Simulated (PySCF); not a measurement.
# C₂H₉AlCl₂O₃Ti, an adsorbate on a surface model (titania monomer): interaction energy, part 2 of 3

PySCF 2.14.0. Atoms count from 0, parts from 1. Earlier steps stand in the parts before.

## 5. Counterpoise and decomposition: 1.69 Å

The job: settings as JSON, then the geometry in Å.

```
{"job": {"kind": "inter", "xc": "TPSSh", "basis": "def2-SVP", "disp": "d3bj"}, "charge": 0, "multiplicity": 1, "parts": [{"atoms": "0-7", "charge": 0, "multiplicity": 1}, {"atoms": "8-17", "charge": 0, "multiplicity": 1}]}
O      2.363298     0.020479     1.298735
Ti     0.535363     0.683568     0.647118
O      0.798690     0.302927    -0.995136
O     -0.935565     1.509078     0.727600
Cl    -0.298292    -1.234597     1.371540
H      2.632331    -0.900815     1.205675
H      0.361494     0.102112    -1.825774
H     -1.856109     1.771387     0.655210
C      1.134596     1.184436     3.601983
Al     2.672127     1.366894     2.270350
C      4.593601     1.801309     2.444025
Cl     1.724864     2.650655     0.808100
H      1.169190     0.221406     4.129180
H      0.146932     1.214495     3.092039
H      1.093333     1.943941     4.387129
H      5.074347     2.176218     1.536900
H      4.716435     2.572426     3.203750
H      5.181347     0.946891     2.784944
```

Level: TPSSh-D3(BJ)/def2-SVP interaction energy, counterpoise and uncorrected, gas phase.

What it wrote:

```text
part 1, own basis, geometry of the cluster: E = -1536.9164600870 (as before)

part 2, own basis, geometry of the cluster: E = -782.2815921733 (as before)

part 1, own basis, relaxed alone: E = -1536.9693566146 (as before)

part 2, own basis, relaxed alone: E = -782.2996505087 (as before)

cluster
final grid: 153024 points
cycle   1  E = -2319.2655019665  dE = -1.423e-01  |g| = 3.357e-01  |ddm| = 1.912e+00
cycle   2  E = -2319.1619541680  dE =  1.035e-01  |g| = 7.293e-01  |ddm| = 9.031e-01
cycle   3  E = -2319.2802199999  dE = -1.183e-01  |g| = 2.240e-01  |ddm| = 7.008e-01
cycle   4  E = -2319.2911826708  dE = -1.096e-02  |g| = 3.973e-02  |ddm| = 1.682e-01
cycle   5  E = -2319.2913649745  dE = -1.823e-04  |g| = 2.410e-02  |ddm| = 4.256e-02
cycle   6  E = -2319.2914776547  dE = -1.127e-04  |g| = 9.044e-03  |ddm| = 2.154e-02
cycle   7  E = -2319.2914929364  dE = -1.528e-05  |g| = 2.969e-03  |ddm| = 7.421e-03
cycle   8  E = -2319.2914946445  dE = -1.708e-06  |g| = 6.789e-04  |ddm| = 2.377e-03
cycle   9  E = -2319.2914947592  dE = -1.147e-07  |g| = 1.527e-04  |ddm| = 7.684e-04
cycle  10  E = -2319.2914947629  dE = -3.698e-09  |g| = 9.492e-05  |ddm| = 2.853e-04
cycle  11  E = -2319.2914947655  dE = -2.587e-09  |g| = 1.744e-05  |ddm| = 1.286e-04
cycle  12  E = -2319.2914947656  dE = -7.731e-11  |g| = 3.761e-06  |ddm| = 1.876e-05
converged SCF energy = -2319.2914947656

part 1 in the basis of the cluster
final grid: 153024 points
cycle   1  E = -1536.9297969560  dE = -1.333e-02  |g| = 4.273e-02  |ddm| = 9.357e-01
cycle   2  E = -1536.9276884160  dE =  2.109e-03  |g| = 1.082e-01  |ddm| = 1.147e-01
cycle   3  E = -1536.9300910830  dE = -2.403e-03  |g| = 2.075e-02  |ddm| = 9.773e-02
cycle   4  E = -1536.9301802531  dE = -8.917e-05  |g| = 9.975e-03  |ddm| = 2.348e-02
cycle   5  E = -1536.9302023778  dE = -2.212e-05  |g| = 2.756e-03  |ddm| = 8.446e-03
cycle   6  E = -1536.9302035411  dE = -1.163e-06  |g| = 1.166e-03  |ddm| = 2.964e-03
cycle   7  E = -1536.9302039139  dE = -3.728e-07  |g| = 9.246e-05  |ddm| = 1.453e-03
cycle   8  E = -1536.9302039161  dE = -2.201e-09  |g| = 3.306e-05  |ddm| = 1.196e-04
cycle   9  E = -1536.9302039162  dE = -1.094e-10  |g| = 2.455e-05  |ddm| = 4.073e-05
converged SCF energy = -1536.9302039162

part 2 in the basis of the cluster
final grid: 153024 points
cycle   1  E = -782.2864277847  dE = -4.835e-03  |g| = 1.201e-02  |ddm| = 5.322e-01
cycle   2  E = -782.2864250071  dE =  2.778e-06  |g| = 1.279e-02  |ddm| = 3.623e-02
cycle   3  E = -782.2864735372  dE = -4.853e-05  |g| = 1.457e-03  |ddm| = 2.026e-02
cycle   4  E = -782.2864741139  dE = -5.768e-07  |g| = 5.969e-04  |ddm| = 2.886e-03
cycle   5  E = -782.2864742145  dE = -1.005e-07  |g| = 1.438e-04  |ddm| = 8.293e-04
cycle   6  E = -782.2864742196  dE = -5.139e-09  |g| = 4.895e-05  |ddm| = 2.208e-04
cycle   7  E = -782.2864742203  dE = -7.253e-10  |g| = 7.092e-06  |ddm| = 6.104e-05
converged SCF energy = -782.2864742203

Interaction energy (kcal/mol)
  counterpoise      -54.395
  uncorrected       -66.080
  dispersion part    -7.447
  deformation        44.290
  binding           -10.105

Decomposition of the uncorrected value (kcal/mol)
  electrostatic    -165.031
  Pauli             211.980
  orbital          -105.583
  dispersion         -7.447

Charge of each part in the cluster: 0.017 -0.017
```

Wall time 75 s (1 thread of Arm Neoverse V2, shared host); peak memory 0.59 GiB.

In short: -54.39 kcal/mol with counterpoise, basis-set superposition error 11.69.

## 6. Counterpoise and decomposition: 2.22 Å

The job: settings as JSON, then the geometry in Å.

```
{"job": {"kind": "inter", "xc": "TPSSh", "basis": "def2-SVP", "disp": "d3bj"}, "charge": 0, "multiplicity": 1, "parts": [{"atoms": "0-7", "charge": 0, "multiplicity": 1}, {"atoms": "8-17", "charge": 0, "multiplicity": 1}]}
O      2.363298     0.020479     1.298735
Ti     0.535363     0.683568     0.647118
O      0.798690     0.302927    -0.995136
O     -0.935565     1.509078     0.727600
Cl    -0.298292    -1.234597     1.371540
H      2.632331    -0.900815     1.205675
H      0.361494     0.102112    -1.825774
H     -1.856109     1.771387     0.655210
C      1.232120     1.609619     3.908809
Al     2.769651     1.792078     2.577176
C      4.691125     2.226492     2.750851
Cl     1.822389     3.075838     1.114926
H      1.266714     0.646590     4.436006
H      0.244456     1.639678     3.398865
H      1.190858     2.369124     4.693955
H      5.171872     2.601402     1.843726
H      4.813960     2.997610     3.510576
H      5.278872     1.372075     3.091770
```

Method: TPSSh-D3(BJ)/def2-SVP interaction energy, counterpoise and uncorrected, gas phase.

What it wrote:

```text
part 1, own basis, geometry of the cluster: E = -1536.9164600870 (as before)

part 2, own basis, geometry of the cluster
coarse grid: 37864 points
cycle   1  E = -782.1859168299  dE = -9.312e-02  |g| = 5.636e-01  |ddm| = 2.984e+00
cycle   2  E = -782.1220052162  dE =  6.391e-02  |g| = 7.233e-01  |ddm| = 1.509e+00
cycle   3  E = -782.2812613260  dE = -1.593e-01  |g| = 3.050e-02  |ddm| = 8.746e-01
cycle   4  E = -782.2814960969  dE = -2.348e-04  |g| = 1.806e-02  |ddm| = 5.732e-02
cycle   5  E = -782.2815817118  dE = -8.561e-05  |g| = 5.900e-03  |ddm| = 2.341e-02
cycle   6  E = -782.2815921137  dE = -1.040e-05  |g| = 8.715e-04  |ddm| = 6.947e-03
cycle   7  E = -782.2815923251  dE = -2.113e-07  |g| = 1.751e-04  |ddm| = 1.146e-03
final grid: 78288 points
cycle   8  E = -782.2815922020  dE = -7.645e-08  |g| = 1.415e-04  |ddm| = 1.221e-03
cycle   9  E = -782.2815921999  dE =  2.047e-09  |g| = 1.658e-04  |ddm| = 4.098e-04
cycle  10  E = -782.2815922082  dE = -8.284e-09  |g| = 1.983e-05  |ddm| = 2.335e-04
cycle  11  E = -782.2815922083  dE = -1.069e-10  |g| = 5.941e-06  |ddm| = 2.655e-05
converged SCF energy = -782.2815922083

part 1, own basis, relaxed alone: E = -1536.9693566146 (as before)

part 2, own basis, relaxed alone: E = -782.2996505087 (as before)

cluster
final grid: 153024 points
cycle   1  E = -2319.2862586525  dE = -7.378e-02  |g| = 1.348e-01  |ddm| = 1.345e+00
cycle   2  E = -2319.2748754070  dE =  1.138e-02  |g| = 2.675e-01  |ddm| = 3.095e-01
cycle   3  E = -2319.2874704341  dE = -1.260e-02  |g| = 1.202e-01  |ddm| = 2.449e-01
cycle   4  E = -2319.2907819581  dE = -3.312e-03  |g| = 1.954e-02  |ddm| = 9.633e-02
cycle   5  E = -2319.2908602176  dE = -7.826e-05  |g| = 9.605e-03  |ddm| = 2.662e-02
cycle   6  E = -2319.2908803390  dE = -2.012e-05  |g| = 3.212e-03  |ddm| = 9.382e-03
cycle   7  E = -2319.2908823579  dE = -2.019e-06  |g| = 1.322e-03  |ddm| = 3.840e-03
cycle   8  E = -2319.2908827499  dE = -3.920e-07  |g| = 3.749e-04  |ddm| = 1.362e-03
cycle   9  E = -2319.2908827810  dE = -3.109e-08  |g| = 1.168e-04  |ddm| = 3.940e-04
cycle  10  E = -2319.2908827830  dE = -1.976e-09  |g| = 6.622e-05  |ddm| = 1.507e-04
cycle  11  E = -2319.2908827839  dE = -9.604e-10  |g| = 1.198e-05  |ddm| = 6.643e-05
converged SCF energy = -2319.2908827839

part 1 in the basis of the cluster
final grid: 153024 points
cycle   1  E = -1536.9262494440  dE = -9.788e-03  |g| = 3.461e-02  |ddm| = 7.681e-01
cycle   2  E = -1536.9248436752  dE =  1.406e-03  |g| = 8.788e-02  |ddm| = 9.376e-02
cycle   3  E = -1536.9264472300  dE = -1.604e-03  |g| = 1.699e-02  |ddm| = 7.793e-02
cycle   4  E = -1536.9265056551  dE = -5.843e-05  |g| = 8.580e-03  |ddm| = 1.899e-02
cycle   5  E = -1536.9265222091  dE = -1.655e-05  |g| = 2.373e-03  |ddm| = 6.966e-03
cycle   6  E = -1536.9265230967  dE = -8.876e-07  |g| = 9.398e-04  |ddm| = 2.463e-03
cycle   7  E = -1536.9265233379  dE = -2.412e-07  |g| = 9.099e-05  |ddm| = 1.161e-03
cycle   8  E = -1536.9265233402  dE = -2.278e-09  |g| = 1.321e-05  |ddm| = 1.121e-04
cycle   9  E = -1536.9265233402  dE = -1.660e-11  |g| = 1.183e-05  |ddm| = 1.946e-05
converged SCF energy = -1536.9265233402

part 2 in the basis of the cluster
final grid: 153024 points
cycle   1  E = -782.2850512838  dE = -3.451e-03  |g| = 9.641e-03  |ddm| = 4.200e-01
cycle   2  E = -782.2850549726  dE = -3.689e-06  |g| = 9.757e-03  |ddm| = 2.870e-02
cycle   3  E = -782.2850824798  dE = -2.751e-05  |g| = 1.213e-03  |ddm| = 1.478e-02
cycle   4  E = -782.2850828932  dE = -4.134e-07  |g| = 5.113e-04  |ddm| = 2.507e-03
cycle   5  E = -782.2850829705  dE = -7.730e-08  |g| = 1.014e-04  |ddm| = 6.940e-04
cycle   6  E = -782.2850829731  dE = -2.624e-09  |g| = 3.314e-05  |ddm| = 1.452e-04
cycle   7  E = -782.2850829734  dE = -3.224e-10  |g| = 4.524e-06  |ddm| = 3.788e-05
converged SCF energy = -782.2850829734

Interaction energy (kcal/mol)
  counterpoise      -55.788
  uncorrected       -64.288
  dispersion part    -6.042
  deformation        44.290
  binding           -11.498

Decomposition of the uncorrected value (kcal/mol)
  electrostatic     -52.162
  Pauli              43.116
  orbital           -49.201
  dispersion         -6.042

Charge of each part in the cluster: 0.035 -0.035
```

It took 73 s on 1 thread of Arm Neoverse V2, shared host; peak memory 0.59 GiB.

Counterpoise interaction energy: -55.79 kcal/mol.

## 7. Interaction energy: 1.60 Å

The job: settings as JSON, then the geometry in Å.

```
{"job": {"kind": "inter", "xc": "TPSSh", "basis": "def2-SVP", "disp": "d3bj"}, "charge": 0, "multiplicity": 1, "parts": [{"atoms": "0-7", "charge": 0, "multiplicity": 1}, {"atoms": "8-17", "charge": 0, "multiplicity": 1}]}
O      2.363298     0.020479     1.298735
Ti     0.535363     0.683568     0.647118
O      0.798690     0.302927    -0.995136
O     -0.935565     1.509078     0.727600
Cl    -0.298292    -1.234597     1.371540
H      2.632331    -0.900815     1.205675
H      0.361494     0.102112    -1.825774
H     -1.856109     1.771387     0.655210
C      1.118342     1.113572     3.550845
Al     2.655872     1.296030     2.219213
C      4.577347     1.730445     2.392887
Cl     1.708610     2.579791     0.756962
H      1.152936     0.150542     4.078042
H      0.130678     1.143631     3.040902
H      1.077079     1.873077     4.335991
H      5.058093     2.105354     1.485763
H      4.700181     2.501562     3.152613
H      5.165093     0.876027     2.733806
```

With the program's defaults for keys left out, this is: TPSSh-D3(BJ)/def2-SVP interaction energy, counterpoise and uncorrected, gas phase.

What it wrote:

```text
part 1, own basis, geometry of the cluster: E = -1536.9164600870 (as before)

part 2, own basis, geometry of the cluster: E = -782.2815921771 (as before)

part 1, own basis, relaxed alone: E = -1536.9693566146 (as before)

part 2, own basis, relaxed alone: E = -782.2996505087 (as before)

cluster
final grid: 153024 points
cycle   1  E = -2319.2324184573  dE = -1.551e-01  |g| = 3.988e-01  |ddm| = 2.063e+00
cycle   2  E = -2319.0915108209  dE =  1.409e-01  |g| = 8.489e-01  |ddm| = 1.081e+00
cycle   3  E = -2319.2541892682  dE = -1.627e-01  |g| = 2.527e-01  |ddm| = 8.343e-01
cycle   4  E = -2319.2679261606  dE = -1.374e-02  |g| = 4.574e-02  |ddm| = 1.863e-01
cycle   5  E = -2319.2681498081  dE = -2.236e-04  |g| = 2.889e-02  |ddm| = 4.817e-02
cycle   6  E = -2319.2683070666  dE = -1.573e-04  |g| = 1.114e-02  |ddm| = 2.591e-02
cycle   7  E = -2319.2683306026  dE = -2.354e-05  |g| = 3.335e-03  |ddm| = 8.975e-03
cycle   8  E = -2319.2683327987  dE = -2.196e-06  |g| = 7.303e-04  |ddm| = 2.738e-03
cycle   9  E = -2319.2683329299  dE = -1.313e-07  |g| = 1.702e-04  |ddm| = 8.440e-04
cycle  10  E = -2319.2683329343  dE = -4.353e-09  |g| = 1.089e-04  |ddm| = 3.219e-04
cycle  11  E = -2319.2683329377  dE = -3.400e-09  |g| = 1.934e-05  |ddm| = 1.483e-04
cycle  12  E = -2319.2683329378  dE = -9.004e-11  |g| = 4.155e-06  |ddm| = 2.085e-05
converged SCF energy = -2319.2683329378

part 1 in the basis of the cluster
final grid: 153024 points
cycle   1  E = -1536.9304238464  dE = -1.397e-02  |g| = 4.402e-02  |ddm| = 9.692e-01
cycle   2  E = -1536.9281932048  dE =  2.231e-03  |g| = 1.113e-01  |ddm| = 1.182e-01
cycle   3  E = -1536.9307344601  dE = -2.541e-03  |g| = 2.138e-02  |ddm| = 1.009e-01
cycle   4  E = -1536.9308292515  dE = -9.479e-05  |g| = 1.025e-02  |ddm| = 2.435e-02
cycle   5  E = -1536.9308525980  dE = -2.335e-05  |g| = 2.802e-03  |ddm| = 8.752e-03
cycle   6  E = -1536.9308537916  dE = -1.194e-06  |g| = 1.202e-03  |ddm| = 3.045e-03
cycle   7  E = -1536.9308541885  dE = -3.970e-07  |g| = 9.559e-05  |ddm| = 1.507e-03
cycle   8  E = -1536.9308541909  dE = -2.328e-09  |g| = 3.621e-05  |ddm| = 1.251e-04
cycle   9  E = -1536.9308541910  dE = -1.494e-10  |g| = 2.544e-05  |ddm| = 4.378e-05
converged SCF energy = -1536.9308541910

part 2 in the basis of the cluster
final grid: 153024 points
cycle   1  E = -782.2867121447  dE = -5.120e-03  |g| = 1.249e-02  |ddm| = 5.602e-01
cycle   2  E = -782.2867076458  dE =  4.499e-06  |g| = 1.345e-02  |ddm| = 3.769e-02
cycle   3  E = -782.2867615608  dE = -5.391e-05  |g| = 1.487e-03  |ddm| = 2.142e-02
cycle   4  E = -782.2867621529  dE = -5.922e-07  |g| = 6.191e-04  |ddm| = 2.944e-03
cycle   5  E = -782.2867622604  dE = -1.075e-07  |g| = 1.530e-04  |ddm| = 8.644e-04
cycle   6  E = -782.2867622662  dE = -5.860e-09  |g| = 5.077e-05  |ddm| = 2.351e-04
cycle   7  E = -782.2867622670  dE = -7.822e-10  |g| = 7.635e-06  |ddm| = 6.430e-05
converged SCF energy = -782.2867622670

Interaction energy (kcal/mol)
  counterpoise      -39.495
  uncorrected       -51.773
  dispersion part    -7.670
  deformation        44.290
  binding             4.795

Decomposition of the uncorrected value (kcal/mol)
  electrostatic    -200.824
  Pauli             276.578
  orbital          -119.857
  dispersion         -7.670

Charge of each part in the cluster: 0.006 -0.006
```

Run time: 83 s. Hardware: 1 thread of Arm Neoverse V2, shared host; peak memory 0.59 GiB.

Counterpoise interaction energy: -39.49 kcal/mol.

## 8. Counterpoise and decomposition: 2.67 Å

The job: settings as JSON, then the geometry in Å.

```
{"job": {"kind": "inter", "xc": "TPSSh", "basis": "def2-SVP", "disp": "d3bj"}, "charge": 0, "multiplicity": 1, "parts": [{"atoms": "0-7", "charge": 0, "multiplicity": 1}, {"atoms": "8-17", "charge": 0, "multiplicity": 1}]}
O      2.363298     0.020479     1.298735
Ti     0.535363     0.683568     0.647118
O      0.798690     0.302927    -0.995136
O     -0.935565     1.509078     0.727600
Cl    -0.298292    -1.234597     1.371540
H      2.632331    -0.900815     1.205675
H      0.361494     0.102112    -1.825774
H     -1.856109     1.771387     0.655210
C      1.313391     1.963939     4.164497
Al     2.850922     2.146398     2.832864
C      4.772396     2.580812     3.006539
Cl     1.903660     3.430158     1.370614
H      1.347985     1.000910     4.691694
H      0.325727     1.993998     3.654553
H      1.272128     2.723444     4.949643
H      5.253142     2.955721     2.099414
H      4.895230     3.351929     3.766264
H      5.360143     1.726394     3.347458
```

Method: TPSSh-D3(BJ)/def2-SVP interaction energy, counterpoise and uncorrected, gas phase.

What it wrote:

```text
part 1, own basis, geometry of the cluster: E = -1536.9164600870 (as before)

part 2, own basis, geometry of the cluster
coarse grid: 37864 points
cycle   1  E = -782.1859167812  dE = -9.312e-02  |g| = 5.636e-01  |ddm| = 2.984e+00
cycle   2  E = -782.1220051281  dE =  6.391e-02  |g| = 7.233e-01  |ddm| = 1.509e+00
cycle   3  E = -782.2812613205  dE = -1.593e-01  |g| = 3.050e-02  |ddm| = 8.746e-01
cycle   4  E = -782.2814960915  dE = -2.348e-04  |g| = 1.806e-02  |ddm| = 5.732e-02
cycle   5  E = -782.2815817056  dE = -8.561e-05  |g| = 5.900e-03  |ddm| = 2.341e-02
cycle   6  E = -782.2815921075  dE = -1.040e-05  |g| = 8.715e-04  |ddm| = 6.947e-03
cycle   7  E = -782.2815923188  dE = -2.113e-07  |g| = 1.751e-04  |ddm| = 1.146e-03
final grid: 78288 points
cycle   8  E = -782.2815921954  dE = -7.645e-08  |g| = 1.415e-04  |ddm| = 1.221e-03
cycle   9  E = -782.2815921934  dE =  2.048e-09  |g| = 1.658e-04  |ddm| = 4.098e-04
cycle  10  E = -782.2815922016  dE = -8.285e-09  |g| = 1.983e-05  |ddm| = 2.335e-04
cycle  11  E = -782.2815922017  dE = -1.048e-10  |g| = 5.941e-06  |ddm| = 2.655e-05
converged SCF energy = -782.2815922017

part 1, own basis, relaxed alone: E = -1536.9693566146 (as before)

part 2, own basis, relaxed alone: E = -782.2996505087 (as before)

cluster
final grid: 153024 points
cycle   1  E = -2319.2548431106  dE = -3.981e-02  |g| = 7.447e-02  |ddm| = 1.074e+00
cycle   2  E = -2319.2536472246  dE =  1.196e-03  |g| = 1.145e-01  |ddm| = 1.556e-01
cycle   3  E = -2319.2556089459  dE = -1.962e-03  |g| = 5.857e-02  |ddm| = 1.039e-01
cycle   4  E = -2319.2562791996  dE = -6.703e-04  |g| = 2.001e-02  |ddm| = 5.020e-02
cycle   5  E = -2319.2563784683  dE = -9.927e-05  |g| = 6.416e-03  |ddm| = 2.205e-02
cycle   6  E = -2319.2563865080  dE = -8.040e-06  |g| = 2.941e-03  |ddm| = 6.815e-03
cycle   7  E = -2319.2563884017  dE = -1.894e-06  |g| = 6.916e-04  |ddm| = 3.202e-03
cycle   8  E = -2319.2563885156  dE = -1.138e-07  |g| = 2.103e-04  |ddm| = 8.446e-04
cycle   9  E = -2319.2563885263  dE = -1.077e-08  |g| = 6.745e-05  |ddm| = 2.318e-04
cycle  10  E = -2319.2563885266  dE = -2.315e-10  |g| = 5.935e-05  |ddm| = 9.449e-05
cycle  11  E = -2319.2563885273  dE = -7.622e-10  |g| = 8.392e-06  |ddm| = 4.948e-05
converged SCF energy = -2319.2563885273

part 1 in the basis of the cluster
final grid: 153024 points
cycle   1  E = -1536.9238275022  dE = -7.361e-03  |g| = 2.782e-02  |ddm| = 6.336e-01
cycle   2  E = -1536.9229067502  dE =  9.208e-04  |g| = 7.087e-02  |ddm| = 7.663e-02
cycle   3  E = -1536.9239572581  dE = -1.051e-03  |g| = 1.412e-02  |ddm| = 6.224e-02
cycle   4  E = -1536.9239961512  dE = -3.889e-05  |g| = 7.538e-03  |ddm| = 1.583e-02
cycle   5  E = -1536.9240090923  dE = -1.294e-05  |g| = 1.996e-03  |ddm| = 5.988e-03
cycle   6  E = -1536.9240097232  dE = -6.308e-07  |g| = 7.725e-04  |ddm| = 2.061e-03
cycle   7  E = -1536.9240098859  dE = -1.627e-07  |g| = 9.252e-05  |ddm| = 9.654e-04
cycle   8  E = -1536.9240098883  dE = -2.374e-09  |g| = 1.185e-05  |ddm| = 1.162e-04
cycle   9  E = -1536.9240098883  dE = -5.457e-12  |g| = 1.286e-05  |ddm| = 1.783e-05
converged SCF energy = -1536.9240098883

part 2 in the basis of the cluster
final grid: 153024 points
cycle   1  E = -782.2840868181  dE = -2.505e-03  |g| = 7.957e-03  |ddm| = 3.349e-01
cycle   2  E = -782.2840929145  dE = -6.096e-06  |g| = 7.624e-03  |ddm| = 2.451e-02
cycle   3  E = -782.2841094483  dE = -1.653e-05  |g| = 1.065e-03  |ddm| = 1.144e-02
cycle   4  E = -782.2841097659  dE = -3.177e-07  |g| = 4.589e-04  |ddm| = 2.194e-03
cycle   5  E = -782.2841098293  dE = -6.339e-08  |g| = 7.942e-05  |ddm| = 6.242e-04
cycle   6  E = -782.2841098310  dE = -1.690e-09  |g| = 2.127e-05  |ddm| = 1.038e-04
cycle   7  E = -782.2841098312  dE = -1.321e-10  |g| = 3.062e-06  |ddm| = 2.444e-05
converged SCF energy = -782.2841098312

Interaction energy (kcal/mol)
  counterpoise      -35.177
  uncorrected       -41.497
  dispersion part    -4.888
  deformation        44.290
  binding             9.113

Decomposition of the uncorrected value (kcal/mol)
  electrostatic     -22.549
  Pauli              11.890
  orbital           -25.950
  dispersion         -4.888

Charge of each part in the cluster: 0.027 -0.027
```

Wall time 81 s (1 thread of Arm Neoverse V2, shared host); peak memory 0.59 GiB.

In short: -35.18 kcal/mol with counterpoise, basis-set superposition error 6.32.

(Part 2 of 3 ends here.)
